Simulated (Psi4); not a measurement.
# CH3Cl2Si (SMILES [CH2][SiH](Cl)Cl): USVWN5/6-31G(d) (spherical functions)

What is the vertical ionisation energy of CH3Cl2Si at USVWN5/6-31G* (spherical functions)? 

The results are computed with Psi4 1.11.

### 1 The molecule

CH3Cl2Si: 7 atoms, total charge 0, spin state doublet. SMILES: `[CH2][SiH](Cl)Cl`. The coordinates come from a PBE0-D4/def2-TZVP relaxation. This is one conformer, not always the lowest.

Bond lengths: C1–Si2 1.823 Å, Si2–Cl3 2.049 Å, Si2–Cl4 2.049 Å, C1–H5 1.085 Å, C1–H6 1.085 Å, Si2–H7 1.475 Å. Angles: C1–Si2–Cl3 110.0°, C1–Si2–Cl4 110.0°, Cl3–Si2–Cl4 107.9°, C1–Si2–H7 112.5°, Cl3–Si2–H7 108.1°, Cl4–Si2–H7 108.2°, Si2–C1–H5 122.1°, Si2–C1–H6 122.1°, H5–C1–H6 115.8°.

### 2 A single-point energy at USVWN5/6-31G(d) (spherical functions)

ch3cl2si.dat

```
memory 2.2 GB

molecule {
  0 2
  C
  Si 1 1.822577
  Cl 2 2.049014 1 110.0375
  Cl 2 2.048751 1 109.98181 3 -118.70851
  H 1 1.084948 2 122.14119 4 -58.24878
  H 1 1.085069 5 115.80329 2 179.84052
  H 2 1.475195 1 112.53432 5 -178.91823
  symmetry c1
  no_reorient
  no_com
}

set basis 6-31G*
set reference uks
set puream true
set e_convergence 1e-09
set d_convergence 1e-08
set scf_type pk
set dft_radial_points 99
set dft_spherical_points 590
set maxiter 100

energy_value, wavefunction = energy("scf", dft_functional={"name": "SVWN5", "x_functionals": {"LDA_X": {}}, "c_functionals": {"LDA_C_VWN": {}}}, return_wfn=True)
oeprop(wavefunction, "WIBERG_LOWDIN_INDICES", "MAYER_INDICES", "MULLIKEN_CHARGES")
print_variables()
```

Started as:

```
$ psi4 ch3cl2si.dat ch3cl2si.out -n 1
```

ch3cl2si.out:

```text
[...]
  Running in c1 symmetry.
[...]
  Nuclear repulsion =  261.789124727627154
[...]
  Multiplicity = 2
[...]
  Nalpha       = 29
  Nbeta        = 28
[...]
    Number of basis functions: 74
[...]
   @UKS iter   1: -1244.97595053508144    1.12056e-01   9.35197e-03 ADIIS/DIIS
[...]
   @UKS iter  13: -1245.26587002095380   -9.32232e-12   4.21040e-09 DIIS
[...]
   @S^2 Observed:                7.522291653E-01
[...]
    Orbital Energies [Eh]
    ---------------------
    Alpha Occupied:
       1A   -100.294495     2A   -100.294465     3A    -65.173449
       4A     -9.818793     5A     -9.140462     6A     -9.140386
       7A     -6.998523     8A     -6.998494     9A     -6.991512
      10A     -6.991487    11A     -6.991050    12A     -6.991019
      13A     -5.082123    14A     -3.525313    15A     -3.523469
      16A     -3.520361    17A     -0.779634    18A     -0.753141
      19A     -0.642787    20A     -0.489168    21A     -0.415132
      22A     -0.380978    23A     -0.371416    24A     -0.359618
      25A     -0.307566    26A     -0.301819    27A     -0.290891
      28A     -0.284921    29A     -0.225946
    Alpha Virtual:
[...]
  @UKS Final Energy: -1245.26587002095380
   => Energetics <=
    Nuclear Repulsion Energy =            261.7891247276271542
    One-Electron Energy =               -2246.3374807530753969
    Two-Electron Energy =                 818.7355288367627963
    DFT Exchange-Correlation Energy =     -79.4530428322682667
    Empirical Dispersion Energy =           0.0000000000000000
    VV10 Nonlocal Energy =                  0.0000000000000000
    Total Energy =                      -1245.2658700209537983
[...]
 Multipole Moments:
 ------------------------------------------------------------------------------------
     Multipole            Electronic (a.u.)      Nuclear  (a.u.)        Total (a.u.)
 ------------------------------------------------------------------------------------
 L = 1.  Multiply by 2.5417464519 to convert [e a0] to [Debye]
 Dipole X            :         -2.7477348            3.1613071            0.4135722
 Dipole Y            :         -1.6254918            1.8689052            0.2434133
 Dipole Z            :          4.6888771           -5.4551992           -0.7663221
 Magnitude           :                                                    0.9041801
[...]
  Mulliken Charges: (a.u.)
   Center  Symbol    Alpha    Beta     Spin     Total
       1     C     3.71940  2.74698  0.97242 -0.46637
       2    SI     6.85266  6.80680  0.04586  0.34054
       3    CL     8.59691  8.56483  0.03207 -0.16174
       4    CL     8.59658  8.56566  0.03093 -0.16224
       5     H     0.37066  0.40866 -0.03801  0.22068
       6     H     0.37270  0.41124 -0.03854  0.21606
       7     H     0.49110  0.49583 -0.00473  0.01308
   Total alpha = 29.00000, Total beta = 28.00000, Total charge = -0.00000
  Mayer Bond Indices:
[...]
```

Wall time 17 s (1 thread of Intel Xeon Platinum 8259CL at 2.50GHz (Skylake/Cascade Lake), shared host); peak memory 0.45 GiB.

### 3 The singlet cation

calc.inp

```
memory 2200 mb

molecule {
  1 1
  C     -0.692700     0.892600     0.197500
  Si     0.466300    -0.499500    -0.003900
  Cl     1.593800    -0.235400    -1.694300
  Cl    -0.574000    -2.252500    -0.209200
  H     -1.447700     1.127200    -0.545500
  H     -0.668800     1.540600     1.067500
  H      1.384500    -0.641000     1.142000
  symmetry c1
}

set globals {
  basis 6-31G*
  reference rks
  puream true
  e_convergence 1e-09
  d_convergence 1e-08
  scf_type pk
  dft_radial_points 99
  dft_spherical_points 590
}

energy('scf', dft_functional={"name": "SVWN5", "x_functionals": {"LDA_X": {}}, "c_functionals": {"LDA_C_VWN": {}}})
```

Started as:

```
$ psi4 -n 1 calc.inp calc.out
```

calc.out:

```text
[...]
  Running in c1 symmetry.
[...]
  Nuclear repulsion =  261.789143782980091
[...]
  Multiplicity = 1
[...]
  Nalpha       = 28
  Nbeta        = 28
[...]
    Number of basis functions: 74
[...]
   @RKS iter   1: -1244.81146717528509    2.76540e-01   5.72150e-03 DIIS/ADIIS
[...]
   @RKS iter  14: -1244.91461157010235   -1.36424e-12   4.49276e-09 DIIS
[...]
    Orbital Energies [Eh]
    ---------------------
    Doubly Occupied:
       1A   -100.517683     2A   -100.517237     3A    -65.388042
       4A    -10.120740     5A     -9.362088     6A     -9.361660
       7A     -7.220230     8A     -7.219744     9A     -7.215071
      10A     -7.214691    11A     -7.211144    12A     -7.210737
      13A     -5.298460    14A     -3.741365    15A     -3.739885
      16A     -3.736535    17A     -0.993680    18A     -0.965910
      19A     -0.896321    20A     -0.708561    21A     -0.663088
      22A     -0.601417    23A     -0.591128    24A     -0.565564
      25A     -0.520922    26A     -0.512390    27A     -0.495952
      28A     -0.489529
[...]
  @RKS Final Energy: -1244.91461157010235
   => Energetics <=
    Nuclear Repulsion Energy =            261.7891437829800907
    One-Electron Energy =               -2233.5602777838739712
    Two-Electron Energy =                 805.9576533605619488
    DFT Exchange-Correlation Energy =     -79.1011309297704344
    Empirical Dispersion Energy =           0.0000000000000000
    VV10 Nonlocal Energy =                  0.0000000000000000
    Total Energy =                      -1244.9146115701023518
[...]
 Multipole Moments:
 ------------------------------------------------------------------------------------
     Multipole            Electronic (a.u.)      Nuclear  (a.u.)        Total (a.u.)
 ------------------------------------------------------------------------------------
 L = 1.  Multiply by 2.5417464519 to convert [e a0] to [Debye]
 Dipole X            :          0.9762085           -1.9619314           -0.9857230
 Dipole Y            :         -3.1321454            4.9504236            1.8182782
 Dipole Z            :         -2.8353417            3.8587550            1.0234133
 Magnitude           :                                                    2.3076309
[...]
```

It took 12 s on 1 thread of Intel Xeon Platinum 8259CL at 2.50GHz (Skylake/Cascade Lake), shared host; peak memory 0.45 GiB.

### 4 What came out

Level: USVWN5/6-31G* (spherical functions).

| quantity | value |
| --- | --- |
| doublet CH3Cl2Si: total energy | -1245.26587 Eh |
| doublet CH3Cl2Si: dipole moment | 2.30 D |
| doublet CH3Cl2Si: HOMO energy (highest over α and β) | -6.15 eV |
| doublet CH3Cl2Si: LUMO energy (lowest over α and β) | -4.62 eV |
| doublet CH3Cl2Si: ⟨S²⟩ | 0.752 |
| singlet cation: total energy | -1244.91461 Eh |
| singlet cation: HOMO energy | -13.32 eV |
| singlet cation: LUMO energy | -12.70 eV |
| singlet cation: HOMO–LUMO gap | 0.62 eV |
| vertical ionisation energy (to the singlet cation) | 9.558 eV |

Removing an electron at fixed nuclei costs 9.56 eV (220 kcal/mol). Only the singlet of the ionised species was computed; a triplet could lie lower. Mulliken charges (doublet CH3Cl2Si) run from -0.47 on C1 to +0.34 on Si2; they depend strongly on the basis.
